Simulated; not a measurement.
# Rb2O3: a trial structure relaxed, part 3 of 4

Aim: relax Rb2O3 from this start, La2O3 type (P321, No. 150), and see where it ends.

DFT PBE, scalar-relativistic, plane waves, PAW.

## Step 4: Relaxing cell and atoms

File input.yaml:

```yaml
crystal:
  lattice:
    - [5.4142684336, 0.0, 0.0]
    - [-2.7071342168, 4.6888940064, 0.0]
    - [0.0, 0.0, 4.5866069745]
  atoms:
    - { symbol: Rb, position: [0.3333333333, 0.6666666667, 0.3248752442] }
    - { symbol: Rb, position: [0.6666666667, 0.3333333333, 0.6751247558] }
    - { symbol: O, position: [0.1998034361, 0.1998034361, 0.0], spin: 0.6 }
    - { symbol: O, position: [0.8001965639, 0.0, 0.0], spin: 0.6 }
    - { symbol: O, position: [0.0, 0.8001965639, 0.0], spin: 0.6 }
basis:
  ecutwfc: 420
kpoints:
  mp_grid: { grid: [12, 12, 8] }
hamiltonian:
  xc: pbe
scf:
  occupations: { method: gaussian, width: 0.1 }
output:
  forces: true
  stress: true
  eigenvalues: true
  populations: true
magnetization:
  spin_polarized: true
relax:
  adjacent_minimum: "off"
  f_tol: 0.01
  max_steps: 80
  cell: { stress_tol: 0.05 }
```

Started as:

```bash
> dft run input.yaml --threads 1 --pin off --max-ram 2560MiB --backend cpu --events-out ev --progress --plain --runs-dir out
```

Standard output:

```text
Warning: RAYON_NUM_THREADS=1 ignored (pool sized by the plan → 1); use --threads N
Engine: dft, x86_64-unknown-linux-gnu
Pseudopotentials: kind: paw
Pseudopotential: Rb, paw, valence charge 9, recommended cutoff 420 eV (normal), Rb.paw
Pseudopotential: O, paw, valence charge 6, recommended cutoff 420 eV (normal), O.paw
Functional definition: PBE
  parameter kappa = 0.804
  parameter beta = 0.06672455060314922
  exchange = pbe_x(kappa = kappa, mu = beta*pi^2/3)
  correlation = pbe_c(beta = beta)
Crystal: 5 atoms, lattice volume = 116.440 Å³
Basis set: ecut = 420 eV, 2253 PW (Γ), exchange–correlation on 80×80×64 points (8 copies of the dense FFT grid, shifted against one another)
Bands: 24, of which v1, the nominal top of the filled ones, is band 18 counted from 1 (17 counted from 0)
Symmetry: 6 space group operations
Space group: P321 (ITA 150), of the structure as read, at distance tolerance 4.9e-5 Å
Magnetic group: BNS 150.25 (UNI 1255), of the structure as read, at distance tolerance 4.9e-5 Å
k-points: 131 of 1152 (time reversal used)
Non-local potential: Rb, projectors of the file, l = 0: 3, l = 1: 2, l = 2: 2
Non-local potential: O, projectors of the file, l = 0: 2, l = 1: 2, l = 2: 1
PAW form: soft (Blöchl's): semilocal exchange-correlation on the pseudo side does not see the compensation charge
PAW one-centre angular grid: Rb, 110 points (default); XC on 64 Gauss nodes
PAW one-centre angular grid: O, 110 points (default); XC on 64 Gauss nodes
Initial density: superposition of atomic densities (chi_scale 0.1, normalization cell, long waves kept (reshape's long-wave potential 0.01 eV rms))
Starting moments: Σ|m| = 1.8 μB on 3 of 5 sites
Initial wavefunctions: pseudopotential atomic-orbital guess
Functional: x = pbe(κ = 0.804, μ = 0.2195149727645171), c = pbe(β = 0.06672455060314922)
SCF iter   1: F=—  HF=-8236.217510 eV  |F-HF|=—  |Δ(HF+E_count)|=         —  Δρ=8.10e-2 (↑8.10e-2 ↓6.16e-2)  dr2=3.37e1  dr2_m=1.97e-1  M=1.060 μB ∫|m|=1.147 μB  β_m=0.30  ethr=3.10e-3  ⟨swp⟩=9.1  Hψ=35110  notcnv=0
preconditioner: auto → Kerker (q_TF=auto, 2.243 Å⁻¹)  [metal: Δε(μ)=0.003 eV  Ē_g=11.824 eV  σ=0.100 eV  W_gap=0.02  n_scr=20 (ndim 8)  ℏωp=19.5 eV  f_vac=0.005  D(μ)=3.89/eV (n_scr^D=26)]
spin=Collinear: Kerker preconditioning applied to the charge; magnetization (m = ρ↑ − ρ↓) channel mixes plain (no charge-response kernel on spin).
SCF iter   2: F=—  HF=-8231.328212 eV  |F-HF|=—  |Δ(HF+E_count)|=    4.89e0  Δρ=3.46e-2 (↑2.67e-2 ↓3.46e-2)  dr2=5.60e0  dr2_m=1.29e-1  M=1.681 μB ∫|m|=1.717 μB  β_m=1.00  ethr=3.10e-3  ⟨swp⟩=3.0  Hψ=15105  notcnv=0  defer=263
SCF iter   3: F=—  HF=-8230.320314 eV  |F-HF|=—  |Δ(HF+E_count)|=    1.01e0  Δρ=1.93e-2 (↑1.59e-2 ↓1.93e-2)  dr2=1.62e0  dr2_m=6.70e-2  M=1.999 μB ∫|m|=2.037 μB  β_m=1.00  ethr=3.10e-3  ⟨swp⟩=3.6  Hψ=12438  notcnv=0  defer=255
SCF iter   4: F=—  HF=-8229.747101 eV  |F-HF|=—  |Δ(HF+E_count)|=   5.73e-1  Δρ=9.30e-3 (↑9.30e-3 ↓6.21e-3)  dr2=2.31e-1  dr2_m=6.51e-3  M=2.000 μB ∫|m|=2.053 μB  β_m=1.00  ethr=3.10e-3  ⟨swp⟩=3.4  Hψ=13876  notcnv=0  defer=223
SCF iter   5: F=—  HF=-8229.738744 eV  |F-HF|=—  |Δ(HF+E_count)|=   8.36e-3  Δρ=4.22e-3 (↑4.22e-3 ↓3.83e-3)  dr2=8.14e-2  dr2_m=3.65e-4  M=2.000 μB ∫|m|=2.056 μB  β_m=0.30  ethr=6.42e-4  ⟨swp⟩=2.0  Hψ=9357  notcnv=0  defer=259
Mixer restart at iter 5: flushing history
spin-set hold released at iteration 5 (site moments contracting): the magnetisation degrees of freedom join the quasi-Newton model from the next iteration; the mixer history was flushed
SCF iter   6: F=—  HF=-8229.756498 eV  |F-HF|=—  |Δ(HF+E_count)|=   1.78e-2  Δρ=3.22e-3 (↑3.22e-3 ↓2.87e-3)  dr2=5.66e-2  dr2_m=3.02e-4  M=2.000 μB ∫|m|=2.056 μB  β_m=0.65  ethr=2.26e-4  ⟨swp⟩=1.0  Hψ=6029  notcnv=0  defer=259
SCF iter   7: F=—  HF=-8229.780501 eV  |F-HF|=—  |Δ(HF+E_count)|=   2.40e-2  Δρ=8.57e-4 (↑8.12e-4 ↓8.57e-4)  dr2=8.97e-3  dr2_m=8.51e-6  M=2.000 μB ∫|m|=2.058 μB  β_m=0.74  ethr=1.57e-4  ⟨swp⟩=2.5  Hψ=10088  notcnv=0  defer=259
SCF iter   8: F=—  HF=-8229.783121 eV  |F-HF|=—  |Δ(HF+E_count)|=   2.62e-3  Δρ=4.42e-4 (↑4.42e-4 ↓4.23e-4)  dr2=1.74e-3  dr2_m=2.22e-6  M=2.000 μB ∫|m|=2.059 μB  β_m=0.87  ethr=2.49e-5  ⟨swp⟩=2.3  Hψ=8289  notcnv=0  defer=259
SCF iter   9: F=—  HF=-8229.784641 eV  |F-HF|=—  |Δ(HF+E_count)|=   1.52e-3  Δρ=9.14e-5 (↑9.14e-5 ↓8.08e-5)  dr2=5.76e-5  dr2_m=1.92e-6  M=2.000 μB ∫|m|=2.059 μB  β_m=0.94  ethr=4.85e-6  ⟨swp⟩=2.0  Hψ=9988  notcnv=0  defer=259
SCF iter  10: F=—  HF=-8229.784759 eV  |F-HF|=—  |Δ(HF+E_count)|=   1.18e-4  Δρ=3.70e-5 (↑3.70e-5 ↓3.60e-5)  dr2=1.74e-5  dr2_m=5.41e-8  M=2.000 μB ∫|m|=2.058 μB  β_m=0.97  ethr=1.60e-7  ⟨swp⟩=2.3  Hψ=9101  notcnv=0  defer=259
SCF iter  11: F=—  HF=-8229.784788 eV  |F-HF|=—  |Δ(HF+E_count)|=   2.95e-5  Δρ=1.42e-5 (↑1.36e-5 ↓1.42e-5)  dr2=3.03e-6  dr2_m=1.63e-8  M=2.000 μB ∫|m|=2.058 μB  β_m=0.98  ethr=4.84e-8  ⟨swp⟩=2.3  Hψ=9596  notcnv=0  defer=259
SCF iter  12: F=—  HF=-8229.784790 eV  |F-HF|=—  |Δ(HF+E_count)|=   1.19e-6  Δρ=5.59e-6 (↑5.59e-6 ↓5.44e-6)  dr2=3.77e-7  dr2_m=7.22e-10  M=2.000 μB ∫|m|=2.058 μB  β_m=0.99  ethr=8.42e-9  ⟨swp⟩=2.4  Hψ=9163  notcnv=0  defer=259
iter 13 did not close the SCF: its close was put off until two iterations running show no level that it waits for move by more than its bar (scf_convergence_deferred on its scf_iter line)
SCF iter  13: F=-8229.784790 eV  HF=-8229.784790 eV  |F-HF|=1.72e-8  |Δ(HF+E_count)|=   2.58e-7  Δρ=1.48e-6 (↑1.48e-6 ↓1.37e-6)  dr2=1.58e-8  dr2_m=3.34e-10  M=2.000 μB ∫|m|=2.058 μB  β_m=1.00  ethr=2.78e-10  ⟨swp⟩=9.6  Hψ=34514  notcnv=0
iter 14 did not close the SCF: its close was put off until two iterations running show no level that it waits for move by more than its bar (scf_convergence_deferred on its scf_iter line)
SCF iter  14: F=-8229.784790 eV  HF=-8229.784790 eV  |F-HF|=1.11e-9  |Δ(HF+E_count)|=   1.98e-8  Δρ=4.08e-7 (↑4.08e-7 ↓3.94e-7)  dr2=7.63e-10  dr2_m=3.86e-11  M=2.000 μB ∫|m|=2.058 μB  β_m=1.00  ethr=4.38e-11  ⟨swp⟩=1.8  Hψ=17267  notcnv=0
SCF iter  15: F=-8229.784790 eV  HF=-8229.784790 eV  |F-HF|=6.37e-11  |Δ(HF+E_count)|=   1.23e-9  Δρ=8.26e-8 (↑8.26e-8 ↓8.25e-8)  dr2=4.43e-11  dr2_m=2.10e-13  M=2.000 μB ∫|m|=2.058 μB  ethr=2.12e-12  ⟨swp⟩=1.1  Hψ=17008  notcnv=0
SCF 1 converged in 15 iterations: F = -8229.784790 eV  dr2 = 4.43e-11
relax step   1: F+E_penalty+E_count = -8229.78478984 eV  Δ(F+E_penalty+E_count) = +0.000e0 eV  max|allowed force component| = 3.790e-2 eV/Å  Δτ_max = 0.0000 Å  P = +0.046 GPa  Ω = 116.440 Å³  (15 SCF iters, dr2 threshold 1.00e-7 eV, accepted)
[... from here on, the SCF cycles and remarks between the steps are left out ...]
relax step   2: F+E_penalty+E_count = -8229.78606692 eV  Δ(F+E_penalty+E_count) = -1.277e-3 eV  max|allowed force component| = 1.802e-2 eV/Å  Δτ_max = 0.0105 Å  P = -0.066 GPa  Ω = 117.048 Å³  energy of the carried Pulay correction = -1.204e-3 eV  (7 SCF iters, dr2 threshold 1.91e-7 eV, accepted)
relax step   3: F+E_penalty+E_count = -8229.78862889 eV  Δ(F+E_penalty+E_count) = -2.562e-3 eV  max|allowed force component| = 2.708e-2 eV/Å  Δτ_max = 0.0290 Å  P = -0.124 GPa  Ω = 116.228 Å³  energy of the carried Pulay correction = +4.199e-4 eV  (8 SCF iters, dr2 threshold 3.72e-8 eV, accepted)
relax step   4: F+E_penalty+E_count = -8229.79167470 eV  Δ(F+E_penalty+E_count) = -3.046e-3 eV  max|allowed force component| = 1.976e-2 eV/Å  Δτ_max = 0.0121 Å  P = +0.020 GPa  Ω = 114.994 Å³  energy of the carried Pulay correction = +2.885e-3 eV  (6 SCF iters, dr2 threshold 9.06e-8 eV, accepted)
relax step   5: F+E_penalty+E_count = -8229.79197958 eV  Δ(F+E_penalty+E_count) = -3.049e-4 eV  max|allowed force component| = 8.933e-3 eV/Å  Δτ_max = 0.0027 Å  P = +0.017 GPa  Ω = 114.857 Å³  energy of the carried Pulay correction = +3.160e-3 eV  (6 SCF iters, dr2 threshold 2.44e-8 eV, accepted)
relax step   6: F+E_penalty+E_count = -8229.78819961 eV  Δ(F+E_penalty+E_count) = +3.780e-3 eV  max|allowed force component| = 8.561e-3 eV/Å  Δτ_max = 0.0000 Å  P = -0.040 GPa  Ω = 114.857 Å³  stress off target by 6.23e-2 GPa  SCF on the basis re-selected at this cell (its energy is not comparable with the rows above)  (7 SCF iters)
relax step   7: F+E_penalty+E_count = -8229.79021898 eV  Δ(F+E_penalty+E_count) = -2.019e-3 eV  max|allowed force component| = 8.656e-4 eV/Å  Δτ_max = 0.0130 Å  P = -0.002 GPa  Ω = 114.084 Å³  energy of the carried Pulay correction = +1.862e-3 eV  (8 SCF iters, dr2 threshold 9.69e-9 eV, accepted)
relax step   8: F+E_penalty+E_count = -8229.78840073 eV  Δ(F+E_penalty+E_count) = +1.818e-3 eV  max|allowed force component| = 8.843e-4 eV/Å  Δτ_max = 0.0000 Å  P = -0.015 GPa  Ω = 114.084 Å³  stress off target by 2.65e-2 GPa  SCF on the basis re-selected at this cell (its energy is not comparable with the rows above)  (6 SCF iters)
basis re-selected at this cell: Δ(F+E_penalty+E_count) = +1.818e-3 eV, ΔP = -0.013 GPa vs the last step (what re-selecting the basis moved, of the pressure what is left beyond the Pulay correction that the steps carried, after the strain that the cell walked since its last selection, with what the two solves' SCF thresholds leave and, on support functions, any second-order correction that the steps lacked; it is no measure of the basis error at this ecutwfc). This SCF's stress stands 2.65e-2 GPa from its target on what of the cell is left free (relax.cell.stress_tol is 5.00e-2 GPa) and its largest allowed force component is 8.84e-4 eV/Å (relax.f_tol is 1.00e-2 eV/Å): within both
SCF converged after 6 iterations
Magnetization: 2.0000 μB (19.0000 up, 17.0000 down)
Absolute magnetization: 2.0585 μB (∫|ρ↑−ρ↓|, with the PAW one-centre terms)
Spin contamination: 0.0071 ħ² per cell (⟨S²⟩ above its minimum at these occupations)
Per-site moments (μB) at R_I (Å): [(0.014287509607221622, 1.12045310592923), (0.01428750960722146, 1.12045310592923), (0.5451877998090313, 0.773084125952666), (0.5451877998090322, 0.773084125952666), (0.5451877998090319, 0.773084125952666)]
Free energy (F): -8229.788401 eV
Harris-Foulkes:  -8229.788401 eV  (|F-HF|=2.18e-11)
Internal energy: -8229.763858 eV  (E = F + TS)
E sigma→0 (E₀):  -8229.776129 eV
Entropy (-TS):   -0.024543 eV (-4.909 meV/atom)
Fermi energy:    4.129001 eV
--- Per-component energies (eV) ---
  E_band       = -226.467729
  E_kinetic    = 896.911049
  E_local      = -2391.169324  (includes V_loc(G=0)·N_el)
  E_nonlocal   = 492.468166
  E_hartree    = 751.875995
  E_xc         = -479.714157
  E_vxc        = -552.227562  (∫ρ·V_xc dr)
  E_paw        = -5706.148517  (= ΣΔE_a)
  E_vpaw       = -176.208737  (= ΣTr[D̂ρ^β])
  E_aug_tail   = 0.006651  (compensation charges beyond the density's cutoff)
  E_ewald      = -1793.993722
  E_smearing   = -0.024543  (= −TS)
  E_closure    = 0.000000  (closes the sum)
  Σ components = -8229.788401   (vs F -8229.788401, Δ=0.00e0)
--- Forces (eV/Å), atoms counted from 1 ---
  atom   1  Rb     0.00000000    -0.00000000     0.00088431
  atom   2  Rb     0.00000000     0.00000000    -0.00088431
  atom   3  O     -0.00029518    -0.00051126    -0.00000000
  atom   4  O      0.00059036     0.00000000     0.00000000
  atom   5  O     -0.00029518     0.00051126    -0.00000000
  max |Σ_I F_I| component: 3.78e-16 eV/Å
--- Stress (GPa, compression-positive) ---
       -0.009317      -0.000000      -0.000000
       -0.000000      -0.009317       0.000000
       -0.000000       0.000000      -0.026532
  P = ⅓ Tr σ = -0.0151 GPa (-0.151 kbar)
--- Band table (eV; the first three rows and the last of 262) ---
  k-point 0 ↑: bands = ["-22.8279", "-22.6142", "-15.4160", "-12.2894", "-12.2894", "-7.1812", "-7.1812", "-6.9125", "-6.7031", "-6.4449", "-6.4449", "-1.2977", "0.0400", "0.0400", "0.7952", "2.8925", "2.8925", "3.5758", "4.3239", "4.3239", "6.7519", "8.9449", "9.9006", "9.9006"]
  k-point 1 ↑: bands = ["-22.8234", "-22.6163", "-15.4172", "-12.2876", "-12.2863", "-7.2025", "-7.1268", "-6.9291", "-6.7355", "-6.5090", "-6.4191", "-1.2695", "0.0208", "0.0403", "0.7386", "2.8664", "2.9056", "3.6030", "4.3048", "4.3187", "6.9656", "9.1045", "9.7898", "9.8882"]
  k-point 2 ↑: bands = ["-22.8121", "-22.6218", "-15.4200", "-12.2820", "-12.2801", "-7.1850", "-7.0606", "-6.9647", "-6.8162", "-6.5846", "-6.4401", "-1.2017", "-0.0065", "0.0217", "0.6075", "2.8438", "2.8987", "3.6679", "4.2724", "4.2932", "7.5394", "9.5143", "9.6437", "9.7447"]
  k-point 130 ↓: bands = ["-22.6955", "-22.6955", "-14.4005", "-11.2523", "-11.2523", "-7.2474", "-7.0578", "-7.0578", "-6.5564", "-6.5564", "-6.4186", "-0.2027", "1.0896", "1.3333", "1.3333", "3.2364", "3.2364", "5.2212", "5.2917", "5.2917", "9.7786", "9.7786", "10.0703", "10.3175"]
--- Relaxed structure (6 steps of the walk, 6 accepted, 2 SCFs on fresh bases) ---
  F+E_penalty+E_count = -8229.78840073 eV   max|allowed force component| = 8.843e-4 eV/Å   (the final SCF, on the basis selected at the relaxed cell)
  cell:  # Å, volume = 114.0844 Å³
    - [5.44631621274412, -1.259887321647495e-32, -5.1708564808032336e-18]
    - [-2.72315810637206, 4.7166481972794605, 2.5854282404016276e-18]
    - [-4.380404608649175e-18, 9.406645574514195e-33, 4.441092702869154]
  atoms:
    - { symbol: Rb, position: [0.3333333333333333, 0.6666666666666667, 0.334956458654326] }
    - { symbol: Rb, position: [0.6666666666666666, 0.3333333333333333, 0.6650435413456741] }
    - { symbol: O, position: [0.1986732163662135, 0.19867321636621352, -2.4687102601033314e-20] }
    - { symbol: O, position: [0.8013267836337865, -1.1500801333790919e-33, 4.937420520206692e-20] }
    - { symbol: O, position: [3.5534520648244637e-37, 0.8013267836337865, -2.468710260103163e-20] }
--- Löwdin populations: 5 sites ---
  site symbol       q [e]    m [muB]
     0     Rb      8.1532     0.0291
     1     Rb      8.1532     0.0291
     2      O      6.4981     0.6428
     3      O      6.4981     0.6428
     4      O      6.4981     0.6428
  spilling = 0.005540 (of n_electrons = 36.000000)
```

Run time: 6.8 min. Hardware: 1 thread of AMD EPYC 7B13 (Zen 3), shared host; peak memory 0.84 GiB.

The steps of the relaxation:

```csv
step,E - E(step 1) (eV/cell),largest force component (eV/Å),pressure (GPa),volume (Å³)
1,0.0000,0.0379,0.05,116.44
2,-0.0013,0.0180,-0.07,117.05
3,-0.0038,0.0271,-0.12,116.23
4,-0.0069,0.0198,0.02,114.99
5,-0.0072,0.0089,0.02,114.86
6,-0.0034,0.0086,-0.04,114.86
7,-0.0054,0.0009,0.00,114.08
8,-0.0036,0.0009,-0.02,114.08
```

Step 1 is the start. Steps 6, 8 each repeat the geometry before them on a plane-wave basis chosen anew, so the energy can jump there without any move.

|  | before | after | change |
| --- | --- | --- | --- |
| a (Å) | 5.414 | 5.446 | +0.6 % |
| b (Å) | 5.414 | 5.446 | +0.6 % |
| c (Å) | 4.587 | 4.441 | -3.2 % |
| volume (Å³/atom) | 23.29 | 22.82 | -2.0 % |
| shortest distance (Å) | 1.874 | 1.874 | 0.0 % |
| space group (0.01 Å) | P321 | P321 | same |

The run keeps the 6 symmetry operations of the start, so it could not have lowered the symmetry.

Site by site:

| atom | moment in the atom's sphere (μB) | Löwdin electrons |
| --- | --- | --- |
| Rb1 | 0.01 | 8.15 |
| Rb2 | 0.01 | 8.15 |
| O3 | 0.55 | 6.50 |
| O4 | 0.55 | 6.50 |
| O5 | 0.55 | 6.50 |

The Löwdin counts miss 0.20 of the 36 electrons, which the atomic orbitals do not span, so they are no charges.

(Continued in part 4 of 4.)
